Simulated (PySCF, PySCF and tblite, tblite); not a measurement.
# C₆H₁₁N: a path driven as pyramidal inversion, and NMR exchange

Aim: the barrier and rate of pyramidal inversion in C₆H₁₁N (`C=C1CN[C@H](C)C1`), and what it does to NMR lines.

Programs: PySCF 2.14.0 with density-fitted response routines of our own, and tblite 0.8.0. All values are computed, except where a source is named. Atoms count from 0 throughout.

## (1) The molecule as given

18 atoms, charge 0, multiplicity 1; geometry from: force field or distance geometry start.

Bonds of the start (Å): C0–C1 1.35, C0–H7 1.08, C0–H8 1.08, C1–C2 1.49, C1–C6 1.49, C2–H10 1.10, C2–H9 1.09, C2–N3 1.48, C4–C5 1.52, C4–C6 1.52, C4–H12 1.10, C5–H13 1.09, C5–H14 1.08, C5–H15 1.11, C6–H16 1.09, C6–H17 1.10, N3–C4 1.48, N3–H11 1.03.

## (2) GFN2-xTB relaxation, start minimum

Job settings and geometry (Å):

```
{"job": {"xc": "GFN2-xTB", "basis": "xTB", "kind": "relax"}, "charge": 0, "multiplicity": 1}
C      2.508800    -0.827000     0.049500
C      1.297600    -0.231700     0.150800
C      1.066700     1.233700     0.275100
N     -0.377400     1.372600     0.573800
C     -0.997400     0.188500    -0.054800
C     -2.386500    -0.096300     0.496000
C     -0.011700    -0.950300     0.181700
H      2.599400    -1.898200    -0.024000
H      3.420200    -0.243200     0.036600
H      1.656500     1.700300     1.062400
H      1.264700     1.732000    -0.683500
H     -0.484600     1.275100     1.595100
H     -1.088800     0.386600    -1.129600
H     -3.051300     0.748500     0.318300
H     -2.817900    -0.970800     0.020500
H     -2.354100    -0.279800     1.590400
H     -0.085500    -1.716600    -0.588900
H     -0.167300    -1.417200     1.169400
```

Command:

```
> OMP_NUM_THREADS=1 python ens_run.py task.json out
```

One launch serves the whole session.

The log of the run:

```text
step      E/eV     max force
  0    -580.96756    2.810
  1    -581.00892    2.323
  2    -581.04552    0.196
  3    -581.04878    0.166
  4    -581.05379    0.132
  5    -581.05514    0.120
  6    -581.05703    0.092
  7    -581.05827    0.090
  8    -581.05940    0.066
  9    -581.05991    0.048
 10    -581.06021    0.042
 11    -581.06049    0.037
 12    -581.06079    0.046
 13    -581.06104    0.044
 14    -581.06123    0.032
 15    -581.06138    0.029
 16    -581.06153    0.029
 17    -581.06166    0.029
 18    -581.06178    0.027
 19    -581.06189    0.034
 20    -581.06201    0.033
 21    -581.06213    0.033
 22    -581.06222    0.029
 23    -581.06230    0.022
 24    -581.06238    0.022
 25    -581.06245    0.022
 26    -581.06252    0.023
 27    -581.06261    0.026
 28    -581.06273    0.035
 29    -581.06289    0.036
 30    -581.06303    0.025
 31    -581.06313    0.020
 32    -581.06320    0.020
 33    -581.06328    0.023
 34    -581.06337    0.023
 35    -581.06345    0.021
 36    -581.06352    0.017
 37    -581.06359    0.016
 38    -581.06366    0.021
 39    -581.06375    0.020
 40    -581.06384    0.021
 41    -581.06394    0.024
 42    -581.06406    0.029
 43    -581.06421    0.031
 44    -581.06436    0.030
 45    -581.06449    0.027
 46    -581.06460    0.026
 47    -581.06471    0.027
 48    -581.06480    0.028
 49    -581.06488    0.028
 50    -581.06496    0.023
 51    -581.06504    0.023
 52    -581.06511    0.021
 53    -581.06515    0.010
 54    -581.06516    0.011
 55    -581.06518    0.011
 56    -581.06520    0.015
 57    -581.06523    0.017
 58    -581.06526    0.016
 59    -581.06529    0.017
 60    -581.06532    0.012
 61    -581.06535    0.015
 62    -581.06537    0.011
 63    -581.06538    0.010
 64    -581.06539    0.009
 65    -581.06541    0.012
 66    -581.06542    0.014
 67    -581.06544    0.012
 68    -581.06546    0.010
 69    -581.06548    0.013
 70    -581.06550    0.013
 71    -581.06552    0.013
 72    -581.06555    0.011
 73    -581.06557    0.009
 74    -581.06558    0.007
 75    -581.06559    0.005
 76    -581.06559    0.005
 77    -581.06560    0.004
 78    -581.06560    0.004
```

Gain 0.098 eV; displacement 0.09 Å root mean square.

## (3) Relaxed scan, inversion

Job settings and geometry (Å):

```
{"job": {"xc": "GFN2-xTB", "basis": "xTB", "coordinate": [["t", [11, 2, 4, 3], 0.3333333333333333], ["t", [2, 4, 11, 3], 0.3333333333333333], ["t", [4, 11, 2, 3], 0.3333333333333333]], "kind": "drive"}, "charge": 0, "multiplicity": 1}
C      2.516350    -0.825192     0.142004
C      1.322711    -0.262944     0.154241
C      1.037219     1.222148     0.234775
N     -0.376315     1.358789     0.561976
C     -1.015021     0.196982    -0.052141
C     -2.380264    -0.087443     0.549168
C     -0.007542    -0.963700     0.101987
H      2.641264    -1.892834     0.075375
H      3.417530    -0.238116     0.193361
H      1.667867     1.741579     0.956497
H      1.202312     1.675726    -0.750987
H     -0.496600     1.302333     1.570510
H     -1.126892     0.431425    -1.119035
H     -3.018836     0.786698     0.451340
H     -2.849988    -0.924258     0.038080
H     -2.288357    -0.333345     1.606217
H     -0.065710    -1.683050    -0.713746
H     -0.188486    -1.498482     1.039015
```

The log of the run:

```text
point  coordinate     E/eV
  0     30.100     -581.00829
  1     20.400     -580.89217
  2     10.200     -580.84242
  3      0.000     -580.81529
  4    -10.400     -580.86770
  5    -20.100     -580.94753
  6    -29.100     -581.01805
  7    -36.900     -581.01171
```

The highest point is number 3, 4.5 kcal/mol above the first.

## (4) Nudged elastic band, leg 1

Changed since step 3:

```diff
@@ -1,2 +1,2 @@
-{"job": {"xc": "GFN2-xTB", "basis": "xTB", "coordinate": [["t", [11, 2, 4, 3], 0.3333333333333333], ["t", [2, 4, 11, 3], 0.3333333333333333], ["t", [4, 11, 2, 3], 0.3333333333333333]], "kind": "drive"}, "charge": 0, "multiplicity": 1}
+{"job": {"xc": "GFN2-xTB", "basis": "xTB", "kind": "neb"}, "charge": 0, "multiplicity": 1}
 C      2.516350    -0.825192     0.142004
```

The log of the run:

```text
image   E - E0 / eV
  0       0.0000
  1       0.0337
  2       0.0903
  3       0.1152
  4       0.2471
  5       0.0622
  6       0.0364
```

The highest point is number 4, 5.7 kcal/mol above the first.

## (5) Saddle search, leg 1

Job settings and geometry (Å):

```
{"job": {"xc": "GFN2-xTB", "basis": "xTB", "kind": "saddle"}, "charge": 0, "multiplicity": 1}
C      2.509159    -0.828707    -0.295251
C      1.318684    -0.285003    -0.121061
C      1.049370     1.149343     0.241280
N     -0.350759     1.304354    -0.002112
C     -1.046056     0.119749    -0.417362
C     -2.298601    -0.114059     0.428485
C     -0.000858    -0.993331    -0.243051
H      2.623864    -1.869496    -0.545430
H      3.415282    -0.257958    -0.185357
H      1.314569     1.330053     1.299231
H      1.658407     1.833558    -0.369721
H     -0.830625     2.166776     0.153635
H     -1.347872     0.190169    -1.481204
H     -3.007477     0.697694     0.280739
H     -2.781022    -1.050252     0.159196
H     -2.022691    -0.144154     1.480327
H     -0.006295    -1.707914    -1.064782
H     -0.197081    -1.540823     0.682438
```

The log of the run:

```text
step      E/eV     max force
  0    -580.81854   0.0736
  1    -580.82110   0.0668
  2    -580.82116   0.0589
  3    -580.82144   0.0191
  4    -580.82136   0.0353
  5    -580.82145   0.0022
lowest wavenumbers (cm-1): -545.7 60.0 83.2 220.0 278.0 385.6
```

Point group C1; 1 imaginary mode, 546i cm⁻¹, carried by H11, N3. Steps downhill from it reached both ends.

## (6) Shieldings, start: PBE0/pcSseg-1

Job settings and geometry (Å):

```
{"job": {"kind": "nmr", "xc": "PBE0", "basis": "pcSseg-1", "pop": false}, "charge": 0, "multiplicity": 1}
C      2.516350    -0.825192     0.142004
C      1.322711    -0.262944     0.154241
C      1.037219     1.222148     0.234775
N     -0.376315     1.358789     0.561976
C     -1.015021     0.196982    -0.052141
C     -2.380264    -0.087443     0.549168
C     -0.007542    -0.963700     0.101987
H      2.641264    -1.892834     0.075375
H      3.417530    -0.238116     0.193361
H      1.667867     1.741579     0.956497
H      1.202312     1.675726    -0.750987
H     -0.496600     1.302333     1.570510
H     -1.126892     0.431425    -1.119035
H     -3.018836     0.786698     0.451340
H     -2.849988    -0.924258     0.038080
H     -2.288357    -0.333345     1.606217
H     -0.065710    -1.683050    -0.713746
H     -0.188486    -1.498482     1.039015
```

The log of the run:

```text
coarse grid: 14400 points
cycle   1  E = -289.5052699897  dE =  8.732e-01  |g| = 4.330e-01  |ddm| = 3.770e+00
cycle   2  E = -289.5077631403  dE = -2.493e-03  |g| = 4.395e-01  |ddm| = 8.416e-01
cycle   3  E = -289.5553072084  dE = -4.754e-02  |g| = 5.262e-02  |ddm| = 4.213e-01
cycle   4  E = -289.5557049332  dE = -3.977e-04  |g| = 2.925e-02  |ddm| = 6.231e-02
cycle   5  E = -289.5558930252  dE = -1.881e-04  |g| = 7.213e-03  |ddm| = 3.228e-02
cycle   6  E = -289.5559029938  dE = -9.969e-06  |g| = 3.064e-03  |ddm| = 9.256e-03
final grid: 137336 points
cycle   7  E = -289.5971318941  dE = -3.907e-05  |g| = 1.049e-02  |ddm| = 3.874e-02
cycle   8  E = -289.5971039405  dE =  2.795e-05  |g| = 1.498e-02  |ddm| = 2.542e-02
cycle   9  E = -289.5971591909  dE = -5.525e-05  |g| = 2.146e-03  |ddm| = 1.555e-02
cycle  10  E = -289.5971603209  dE = -1.130e-06  |g| = 2.468e-04  |ddm| = 1.719e-03
cycle  11  E = -289.5971603320  dE = -1.112e-08  |g| = 1.257e-04  |ddm| = 3.159e-04
cycle  12  E = -289.5971603354  dE = -3.455e-09  |g| = 2.253e-05  |ddm| = 1.391e-04
cycle  13  E = -289.5971603355  dE = -1.012e-10  |g| = 5.872e-06  |ddm| = 3.188e-05
converged SCF energy = -289.5971603355

GIAO shielding tensors (ppm)
atom      isotropic    diamagn.    paramagn.     s11        s22        s33       span
  0 C       77.572     250.118    -172.546    -31.069     98.277    165.510    196.579
  1 C       23.734     263.330    -239.596    -85.062     37.005    119.259    204.321
  2 C      128.247     244.102    -115.855     92.073    134.306    158.363     66.289
  3 N      188.273     321.002    -132.729    142.044    196.349    226.425     84.380
  4 C      126.668     246.254    -119.586     91.486    130.131    158.387     66.901
  5 C      164.850     245.626     -80.776    148.163    158.449    187.938     39.774
  6 C      140.184     249.490    -109.307    116.845    139.007    164.699     47.853
  7 H       26.366      30.640      -4.274     23.347     24.448     31.304      7.957
  8 H       26.472      29.922      -3.451     23.448     24.854     31.113      7.664
  9 H       28.086      30.003      -1.918     23.807     27.271     33.178      9.371
 10 H       28.016      29.541      -1.526     22.825     27.367     33.855     11.029
 11 H       31.090      34.418      -3.328     23.573     31.244     38.453     14.880
 12 H       28.618      31.702      -3.083     25.599     26.366     33.891      8.292
 13 H       30.038      28.171       1.868     25.612     27.489     37.014     11.401
 14 H       30.315      28.742       1.573     25.896     27.921     37.127     11.230
 15 H       31.107      30.105       1.002     27.633     29.384     36.303      8.670
 16 H       29.123      32.114      -2.991     25.109     28.140     34.119      9.010
 17 H       29.880      32.378      -2.498     25.313     30.245     34.082      8.769
```

It took 18 s on 1 thread of AMD EPYC 7B13, shared host; peak memory 0.8 GiB.

This run: HOMO -6.60 eV, LUMO 0.33 eV; dipole 1.02 D.

## (7) Shieldings, saddle of leg 1: PBE0/pcSseg-1

Job settings and geometry (Å):

```
{"job": {"kind": "nmr", "xc": "PBE0", "basis": "pcSseg-1", "pop": false}, "charge": 0, "multiplicity": 1}
C      2.509346    -0.824766    -0.339815
C      1.325774    -0.285020    -0.115581
C      1.066233     1.153653     0.239959
N     -0.344236     1.301470     0.050169
C     -1.032343     0.121610    -0.391435
C     -2.326757    -0.116901     0.385337
C      0.002852    -0.993788    -0.179492
H      2.617424    -1.865360    -0.593732
H      3.416918    -0.249841    -0.269938
H      1.371527     1.352213     1.282725
H      1.651252     1.828862    -0.405326
H     -0.828507     2.148135     0.265839
H     -1.285561     0.191032    -1.468685
H     -3.027471     0.696380     0.209568
H     -2.790996    -1.047238     0.067025
H     -2.119759    -0.171561     1.452043
H     -0.023771    -1.746941    -0.965042
H     -0.181924    -1.491940     0.776382
```

The log of the run:

```text
coarse grid: 14400 points
cycle   1  E = -289.4962765851  dE =  9.257e-01  |g| = 4.411e-01  |ddm| = 3.792e+00
cycle   2  E = -289.4916795426  dE =  4.597e-03  |g| = 4.810e-01  |ddm| = 8.708e-01
cycle   3  E = -289.5478722534  dE = -5.619e-02  |g| = 4.600e-02  |ddm| = 4.678e-01
cycle   4  E = -289.5481727032  dE = -3.004e-04  |g| = 2.564e-02  |ddm| = 6.379e-02
cycle   5  E = -289.5483131254  dE = -1.404e-04  |g| = 3.359e-03  |ddm| = 2.536e-02
cycle   6  E = -289.5483154392  dE = -2.314e-06  |g| = 7.075e-04  |ddm| = 4.197e-03
final grid: 137336 points
cycle   7  E = -289.5897995064  dE = -4.238e-05  |g| = 8.208e-03  |ddm| = 3.472e-02
cycle   8  E = -289.5897947019  dE =  4.805e-06  |g| = 9.415e-03  |ddm| = 1.721e-02
cycle   9  E = -289.5898170510  dE = -2.235e-05  |g| = 1.209e-03  |ddm| = 9.655e-03
cycle  10  E = -289.5898173829  dE = -3.318e-07  |g| = 2.801e-04  |ddm| = 1.253e-03
cycle  11  E = -289.5898174009  dE = -1.807e-08  |g| = 9.445e-05  |ddm| = 2.799e-04
cycle  12  E = -289.5898174029  dE = -1.993e-09  |g| = 2.165e-05  |ddm| = 9.503e-05
cycle  13  E = -289.5898174030  dE = -1.010e-10  |g| = 4.330e-06  |ddm| = 2.807e-05
converged SCF energy = -289.5898174030

GIAO shielding tensors (ppm)
atom      isotropic    diamagn.    paramagn.     s11        s22        s33       span
  0 C       76.388     249.475    -173.087    -31.945     97.244    163.866    195.811
  1 C       26.621     262.392    -235.771    -85.731     39.035    126.561    212.291
  2 C      132.193     241.099    -108.906    109.356    127.053    160.170     50.815
  3 N      226.807     324.803     -97.996    132.362    245.662    302.397    170.035
  4 C      130.331     242.153    -111.821    106.865    124.906    159.223     52.358
  5 C      159.889     246.808     -86.919    141.633    152.531    185.502     43.869
  6 C      141.591     248.809    -107.218    118.153    141.213    165.408     47.255
  7 H       26.393      30.354      -3.961     23.158     24.885     31.135      7.976
  8 H       26.564      29.452      -2.888     23.493     25.101     31.098      7.606
  9 H       27.224      28.934      -1.710     22.188     26.186     33.299     11.111
 10 H       27.461      28.839      -1.378     22.449     26.405     33.529     11.080
 11 H       32.027      34.354      -2.327     22.179     31.095     42.808     20.629
 12 H       27.755      30.400      -2.646     23.586     25.803     33.874     10.288
 13 H       30.492      29.207       1.286     26.414     28.168     36.895     10.480
 14 H       30.531      29.033       1.498     26.024     28.356     37.214     11.191
 15 H       31.005      30.124       0.881     27.913     29.315     35.786      7.873
 16 H       29.149      31.677      -2.528     25.404     28.202     33.842      8.439
 17 H       29.467      31.418      -1.950     24.944     29.807     33.651      8.707
```

Run time: 20 s. Hardware: 1 thread of AMD EPYC 7B13, shared host; peak memory 0.81 GiB.

In short: HOMO -5.63 eV, LUMO 0.40 eV; dipole 0.61 D.

## (8) Shieldings, end: PBE0/pcSseg-1

Job settings and geometry (Å):

```
{"job": {"kind": "nmr", "xc": "PBE0", "basis": "pcSseg-1", "pop": false}, "charge": 0, "multiplicity": 1}
C      2.512960    -0.851187    -0.002211
C      1.328699    -0.295330     0.172456
C      1.067628     1.163486     0.443740
N     -0.342159     1.210106     0.787402
C     -1.006550     0.166314     0.020840
C     -2.373505    -0.154146     0.607512
C     -0.003889    -0.989265     0.121108
H      2.618875    -1.901733    -0.211872
H      3.422502    -0.278401     0.060041
H      1.668105     1.546956     1.273370
H      1.318704     1.751174    -0.457697
H     -0.753833     2.124855     0.644406
H     -1.125646     0.445462    -1.044959
H     -3.039229     0.700509     0.510767
H     -2.816408    -1.000423     0.088233
H     -2.272280    -0.394893     1.662409
H     -0.080408    -1.691861    -0.707238
H     -0.165758    -1.533939     1.054029
```

The log of the run:

```text
coarse grid: 14400 points
cycle   1  E = -289.5034742281  dE =  8.921e-01  |g| = 4.423e-01  |ddm| = 3.778e+00
cycle   2  E = -289.5003819370  dE =  3.092e-03  |g| = 4.730e-01  |ddm| = 9.021e-01
cycle   3  E = -289.5555285869  dE = -5.515e-02  |g| = 4.950e-02  |ddm| = 4.818e-01
cycle   4  E = -289.5558820663  dE = -3.535e-04  |g| = 2.628e-02  |ddm| = 5.972e-02
cycle   5  E = -289.5560282513  dE = -1.462e-04  |g| = 4.014e-03  |ddm| = 2.544e-02
cycle   6  E = -289.5560312862  dE = -3.035e-06  |g| = 1.366e-03  |ddm| = 5.015e-03
final grid: 137336 points
cycle   7  E = -289.5975911937  dE = -3.959e-05  |g| = 9.203e-03  |ddm| = 3.391e-02
cycle   8  E = -289.5975757741  dE =  1.542e-05  |g| = 1.218e-02  |ddm| = 2.152e-02
cycle   9  E = -289.5976126178  dE = -3.684e-05  |g| = 2.013e-03  |ddm| = 1.310e-02
cycle  10  E = -289.5976136029  dE = -9.851e-07  |g| = 2.239e-04  |ddm| = 1.678e-03
cycle  11  E = -289.5976136134  dE = -1.044e-08  |g| = 1.015e-04  |ddm| = 2.690e-04
cycle  12  E = -289.5976136156  dE = -2.256e-09  |g| = 2.209e-05  |ddm| = 1.057e-04
cycle  13  E = -289.5976136157  dE = -1.017e-10  |g| = 5.049e-06  |ddm| = 2.592e-05
converged SCF energy = -289.5976136157

GIAO shielding tensors (ppm)
atom      isotropic    diamagn.    paramagn.     s11        s22        s33       span
  0 C       76.414     249.549    -173.135    -33.307     98.541    164.008    197.315
  1 C       27.165     262.256    -235.091    -85.550     39.379    127.667    213.217
  2 C      130.532     244.361    -113.829    106.063    125.854    159.679     53.616
  3 N      196.870     320.581    -123.711    139.692    198.967    251.952    112.260
  4 C      128.202     245.840    -117.638    103.228    124.670    156.707     53.479
  5 C      162.919     245.232     -82.314    144.698    157.195    186.864     42.166
  6 C      142.416     247.384    -104.968    120.403    140.960    165.884     45.482
  7 H       26.410      30.400      -3.989     23.222     24.772     31.237      8.016
  8 H       26.538      29.562      -3.024     23.412     25.006     31.197      7.785
  9 H       27.679      28.992      -1.312     23.219     26.535     33.284     10.065
 10 H       27.810      30.088      -2.277     22.826     27.097     33.508     10.682
 11 H       31.132      33.287      -2.154     22.370     30.257     40.770     18.400
 12 H       28.471      32.094      -3.623     25.632     26.237     33.544      7.912
 13 H       30.423      28.783       1.639     26.082     28.080     37.106     11.024
 14 H       30.502      28.822       1.680     25.959     28.317     37.229     11.270
 15 H       30.708      29.323       1.385     27.309     28.836     35.980      8.671
 16 H       29.303      31.768      -2.465     25.409     28.451     34.051      8.642
 17 H       29.560      31.148      -1.588     24.979     29.641     34.060      9.081
```

Run time: 23 s. Hardware: 1 thread of AMD EPYC 7B13, shared host; peak memory 0.81 GiB.

In short: HOMO -6.33 eV, LUMO 0.35 eV; dipole 1.07 D.

(Continued in part 2 of 2.)
